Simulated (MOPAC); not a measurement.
**C5H12O2 (diethoxymethane) at MNDO**

Aim: the adiabatic ionisation energy of C5H12O2 (diethoxymethane) at MNDO, from 2 runs. 

Program for the calculation: MOPAC 23.2.5.

10 further runs of the same task are left out: 2 that didn't finish, 8 set aside as unsound or not needed.

## (1) The system as given

C5H12O2: 19 atoms, total charge 0, spin state singlet. SMILES: `CCOCOCC`. All atoms were displaced at random from a relaxed shape. This is a higher conformer, about 15 kJ/mol above the lowest found by a separate search. The run starts from this shape.

Some bond lengths: C1–C2 1.520 Å, C2–O3 1.404 Å, O3–C4 1.364 Å, C4–O5 1.384 Å, O5–C6 1.429 Å, C6–C7 1.521 Å, C1–H8 1.053 Å, C1–H9 1.113 Å, C1–H10 1.092 Å, C2–H11 1.105 Å, C2–H12 1.130 Å, C4–H13 1.126 Å, C4–H14 1.101 Å, C6–H15 1.088 Å, C6–H16 1.074 Å, C7–H17 1.086 Å. Some angles: C1–C2–O3 109.4°, C2–O3–C4 115.4°, O3–C4–O5 110.8°, C4–O5–C6 115.4°, O5–C6–C7 112.4°, C1–C2–H11 111.5°, C1–C2–H12 111.1°, O3–C2–H11 110.0°, O3–C2–H12 108.8°, C2–C1–H8 111.0°.

## (2) A structure relaxation at MNDO

File run.mop:

```
MNDO GRADIENTS GNORM=0.02 CHARGE=0 PRECISE CYCLES=300 DISP THREADS=1 AUX(PRECISION=6)
optimise of C5H12O2

C     -1.835305    -2.587854    -1.248521
C     -1.084065    -1.597769    -0.373527
O     -0.165724    -0.883682    -1.159246
C      0.643011    -0.022747    -0.476830
O     -0.096062     1.001750     0.088618
C      0.631940     2.198690     0.372892
C      1.544744     2.050162     1.580421
H     -1.175463    -3.286425    -1.679981
H     -2.556277    -3.136918    -0.602121
H     -2.397937    -2.044481    -2.010231
H     -1.774453    -0.898413     0.131716
H     -0.523439    -2.128175     0.451700
H      1.184517    -0.567128     0.347176
H      1.371553     0.383602    -1.195758
H     -0.145863     2.928241     0.590916
H      1.156632     2.531124    -0.503822
H      1.000596     1.644682     2.428222
H      2.359435     1.368971     1.364904
H      1.960855     3.011645     1.844035
```

The run is started by

```bash
$ mopac run.mop
```

run.out:

```text
MOPAC v23.2.5
MNDO CALCULATION RESULTS
[...]
 *  GNORM      - EXIT WHEN GRADIENT NORM DROPS BELOW 0.020
[...]
           Empirical Formula: C5 H12 O2  =    19 atoms
      MOLECULAR POINT GROUP   :   C1
[...]
 CYCLE:     1 TIME:   0.012 TIME LEFT:  2.00D  GRAD.:   142.531 HEAT: -90.85757
[...]
 CYCLE:   200 TIME:   0.008 TIME LEFT:  2.00D  GRAD.:     0.019 HEAT: -105.0558
[...]
     SCF FIELD WAS ACHIEVED
[...]
                              SUM =       -105.05583 KCAL/MOL = FINAL HEAT OF FORMATION
          TOTAL ENERGY            =      -1455.00119 EV
          ELECTRONIC ENERGY       =      -5966.45681 EV
          CORE-CORE REPULSION     =       4511.45562 EV
          COSMO AREA              =        161.10 SQUARE ANGSTROMS
          COSMO VOLUME            =        148.26 CUBIC ANGSTROMS
          GRADIENT NORM           =          0.01922          =       0.00441 PER ATOM
          IONIZATION POTENTIAL    =         11.162386 EV
          HOMO LUMO ENERGIES (EV) =        -11.162  3.125
          NO. OF FILLED LEVELS    =         22
          MOLECULAR WEIGHT        =        104.1486         POINT GROUP:  C2
[...]
                             CARTESIAN COORDINATES
   1    C       -2.270283744    -1.971622065    -1.157515434
   2    C       -0.968124183    -1.749306820    -0.364866496
   3    O       -0.167326632    -0.811608407    -1.033497556
   4    C        1.107953010    -0.468910991    -0.566291783
   5    O        0.998269965     0.461295943     0.475229895
   6    C        0.797709805     1.826612384     0.223676697
   7    C        0.784780822     2.598587689     1.556790504
   8    H       -2.074694828    -2.360613662    -2.176621466
   9    H       -2.896067371    -2.717087253    -0.624795180
  10    H       -2.861686639    -1.039365651    -1.252776470
  11    H       -1.221867532    -1.410314816     0.673974138
  12    H       -0.432145317    -2.730361442    -0.252464357
  13    H        1.680152423    -1.347551331    -0.152727794
[...]
              NET ATOMIC CHARGES AND DIPOLE CONTRIBUTIONS
  ATOM NO.   TYPE          CHARGE      No. of ELECS.   s-Pop       p-Pop
    1          C           0.024029        3.9760     1.22262     2.75335
    2          C           0.175824        3.8242     1.22066     2.60351
    3          O          -0.373076        6.3731     1.81951     4.55356
    4          C           0.342895        3.6571     1.21741     2.43969
    5          O          -0.373112        6.3731     1.81951     4.55360
    6          C           0.175796        3.8242     1.22066     2.60354
    7          C           0.024066        3.9759     1.22261     2.75333
    8          H           0.005283        0.9947     0.99472
    9          H          -0.005566        1.0056     1.00557
   10          H           0.006992        0.9930     0.99301
   11          H          -0.004027        1.0040     1.00403
   12          H          -0.016627        1.0166     1.01663
[...]
 DIPOLE           X         Y         Z       TOTAL
 POINT-CHG.     0.162    -0.068    -0.067     0.188
 HYBRID         0.120    -0.050    -0.049     0.139
 SUM            0.282    -0.118    -0.116     0.327
[...]
 * JOB ENDED NORMALLY *
[...]
```

Wall time 1.7 s (1 thread of Intel Xeon Platinum 8259CL at 2.50GHz (Skylake/Cascade Lake), shared host).

Steps, from the record of the run:

```
step  energy from the first frame kept (eV)  largest force (eV/Å)
   0                                 0.0000                2.5384
   8                                -0.4120                0.6255
  16                                -0.4742                0.2886
  24                                -0.4844                0.1138
  32                                -0.5027                0.0974
  40                                -0.5047                0.0307
  48                                -0.5079                0.1542
  56                                -0.5273                0.2837
  64                                -0.5364                0.0515
  72                                -0.5593                0.3206
  80                                -0.5755                0.0641
  88                                -0.5796                0.0831
  96                                -0.5853                0.0294
 104                                -0.5868                0.0199
 112                                -0.5901                0.0544
 120                                -0.5970                0.0476
 128                                -0.6002                0.0453
 136                                -0.6076                0.1329
 144                                -0.6119                0.1134
 152                                -0.6147                0.0499
 160                                -0.6154                0.0210
 168                                -0.6155                0.0103
 176                                -0.6157                0.0049
 184                                -0.6157                0.0061
 192                                -0.6157                0.0019
 199                                -0.6157                0.0004
```

After the run. Some bond lengths: C1–C2 1.541 Å, C2–O3 1.403 Å, O3–C4 1.401 Å, C4–O5 1.401 Å, O5–C6 1.403 Å, C6–C7 1.541 Å, C1–H8 1.108 Å, C1–H9 1.110 Å, C1–H10 1.108 Å, C2–H11 1.122 Å, C2–H12 1.124 Å, C4–H13 1.127 Å, C4–H14 1.127 Å, C6–H15 1.122 Å, C6–H16 1.124 Å, C7–H17 1.108 Å. Some angles: C1–C2–O3 109.5°, C2–O3–C4 121.6°, O3–C4–O5 109.8°, C4–O5–C6 121.6°, O5–C6–C7 109.5°, C1–C2–H11 109.2°, C1–C2–H12 109.2°, O3–C2–H11 111.6°, O3–C2–H12 111.0°, C2–C1–H8 112.0°.

## (3) The doublet cation: a structure relaxation at MNDO

File run.mop:

```
GNORM=0.05 CYCLES=300 DISP CHARGE=1 MNDO AUX(PRECISION=6) THREADS=1


C     -2.270284 1    -1.971622 1    -1.157515 1
C     -0.968124 1    -1.749307 1    -0.364866 1
O     -0.167327 1    -0.811608 1    -1.033498 1
C      1.107953 1    -0.468911 1    -0.566292 1
O      0.998270 1     0.461296 1     0.475230 1
C      0.797710 1     1.826612 1     0.223677 1
C      0.784781 1     2.598588 1     1.556791 1
H     -2.074695 1    -2.360614 1    -2.176621 1
H     -2.896067 1    -2.717087 1    -0.624795 1
H     -2.861687 1    -1.039366 1    -1.252776 1
H     -1.221868 1    -1.410315 1     0.673974 1
H     -0.432145 1    -2.730361 1    -0.252464 1
H      1.680152 1    -1.347551 1    -0.152728 1
H      1.679914 1    -0.075844 1    -1.454423 1
H     -0.167136 1     2.010255 1    -0.318349 1
H      1.610166 1     2.238699 1    -0.433974 1
H     -0.034651 1     2.261976 1     2.222497 1
H      1.740754 1     2.492636 1     2.107262 1
H      0.631277 1     3.677693 1     1.349250 1
```

The run is started by

```bash
$ mopac run.mop
```

run.out, shortened:

```text
MOPAC v23.2.5
MNDO CALCULATION RESULTS
[...]
 *  GNORM      - EXIT WHEN GRADIENT NORM DROPS BELOW 0.050
[...]
           Empirical Formula: C5 H12 O2  =    19 atoms
      MOLECULAR POINT GROUP   :   C2
[...]
 CYCLE:     1 TIME:   0.023 TIME LEFT:  2.00D  GRAD.:   107.853 HEAT:  135.1313
[...]
 CYCLE:   208 TIME:   0.008 TIME LEFT:  2.00D  GRAD.:     0.159 HEAT:  125.5432
[...]
     SCF FIELD WAS ACHIEVED
[...]
                              SUM =        125.54321 KCAL/MOL = FINAL HEAT OF FORMATION
          TOTAL ENERGY            =      -1445.00147 EV
          ELECTRONIC ENERGY       =      -5959.95732 EV
          CORE-CORE REPULSION     =       4514.95585 EV
          COSMO AREA              =        162.23 SQUARE ANGSTROMS
          COSMO VOLUME            =        149.97 CUBIC ANGSTROMS
          GRADIENT NORM           =          0.15861          =       0.03639 PER ATOM
          IONIZATION POTENTIAL    =         16.065382 EV
          ALPHA SOMO LUMO (EV)    =        -16.080 -4.220
          BETA  SOMO LUMO (EV)    =        -16.065 -8.713
          NO. OF ALPHA ELECTRONS  =         22
          NO. OF BETA  ELECTRONS  =         21
          MOLECULAR WEIGHT        =        104.1486         POINT GROUP:  C1
[...]
                             CARTESIAN COORDINATES
[...]
              NET ATOMIC CHARGES AND DIPOLE CONTRIBUTIONS
  ATOM NO.   TYPE          CHARGE      No. of ELECS.   s-Pop       p-Pop
    1          C           0.029934        3.9701     1.23245     2.73762
    2          C           0.079895        3.9201     1.25728     2.66282
    3          O           0.009915        5.9901     1.81677     4.17332
    4          C           0.300983        3.6990     1.24626     2.45276
    5          O          -0.354761        6.3548     1.81317     4.54159
    6          C           0.163755        3.8362     1.23583     2.60042
    7          C           0.017305        3.9827     1.22295     2.75975
    8          H           0.049016        0.9510     0.95098
    9          H           0.060227        0.9398     0.93977
   10          H           0.040183        0.9598     0.95982
   11          H           0.087903        0.9121     0.91210
   12          H           0.137466        0.8625     0.86253
[...]
                    (S**2)  =    0.756406
[...]
 * JOB ENDED NORMALLY *
[...]
```

Run time: 2 s. Hardware: 1 thread of Intel Xeon Platinum 8259CL at 2.50GHz (Skylake/Cascade Lake), shared host.

The path in brief:

```
step  energy from the first frame kept (eV)  largest force (eV/Å)
   0                                 0.0000                3.3270
   9                                -0.2279                0.3444
  18                                -0.2403                0.1210
  27                                -0.2689                0.1063
  36                                -0.2895                0.0580
  45                                -0.3186                0.0708
  54                                -0.3759                0.1313
  63                                -0.3997                0.0693
  72                                -0.4061                0.0297
  81                                -0.4117                0.0297
  90                                -0.4140                0.0239
  99                                -0.4141                0.0525
 108                                -0.4151                0.0204
 117                                -0.4152                0.0194
 126                                -0.4152                0.0104
 135                                -0.4154                0.0034
 144                                -0.4154                0.0035
 153                                -0.4154                0.0053
 162                                -0.4156                0.0039
 171                                -0.4156                0.0026
 180                                -0.4156                0.0028
 189                                -0.4157                0.0210
 198                                -0.4158                0.0025
 207                                -0.4158                0.0027
```

After the run. Some bond lengths: C1–C2 1.560 Å, C2–O3 1.393 Å, O3–C4 1.430 Å, C4–O5 1.365 Å, O5–C6 1.425 Å, C6–C7 1.540 Å, C1–H8 1.107 Å, C1–H9 1.108 Å, C1–H10 1.108 Å, C2–H11 1.117 Å, C2–H12 1.136 Å, C4–H13 1.140 Å, C4–H14 1.132 Å, C6–H15 1.121 Å, C6–H16 1.120 Å, C7–H17 1.108 Å. Some angles: C1–C2–O3 110.1°, C2–O3–C4 133.8°, O3–C4–O5 109.6°, C4–O5–C6 122.9°, O5–C6–C7 109.1°, C1–C2–H11 111.2°, C1–C2–H12 107.8°, O3–C2–H11 114.2°, O3–C2–H12 105.0°, C2–C1–H8 112.0°.

## (4) What came out

At MNDO:

| quantity | value |
| --- | --- |
| run 1, MNDO: total energy at the end | -53.47031 Eh |
| run 1, MNDO: dipole moment | 0.33 D |
| run 1, MNDO: HOMO energy | -11.16 eV |
| run 1, MNDO: LUMO energy | 3.12 eV |
| run 1, MNDO: HOMO–LUMO gap | 14.29 eV |
| run 1, MNDO: heat of formation | -105.1 kcal/mol |
| doublet cation: total energy at the end | -53.10282 Eh |
| doublet cation: HOMO energy (over α and β) | -16.07 eV |
| doublet cation: LUMO energy (over α and β) | -8.71 eV |
| doublet cation: heat of formation | 125.5 kcal/mol |
| doublet cation: ⟨S²⟩ | 0.756 |
| adiabatic ionisation energy (to the doublet cation, no zero-point term) | 10.000 eV |

The adiabatic ionisation energy (to the doublet cation, no zero-point term) is 10.00 eV (231 kcal/mol). The optimisation (run 1, MNDO) took 199 steps and changed the energy by -0.616 eV. The optimisation (doublet cation) took 207 steps and changed the energy by -0.416 eV.
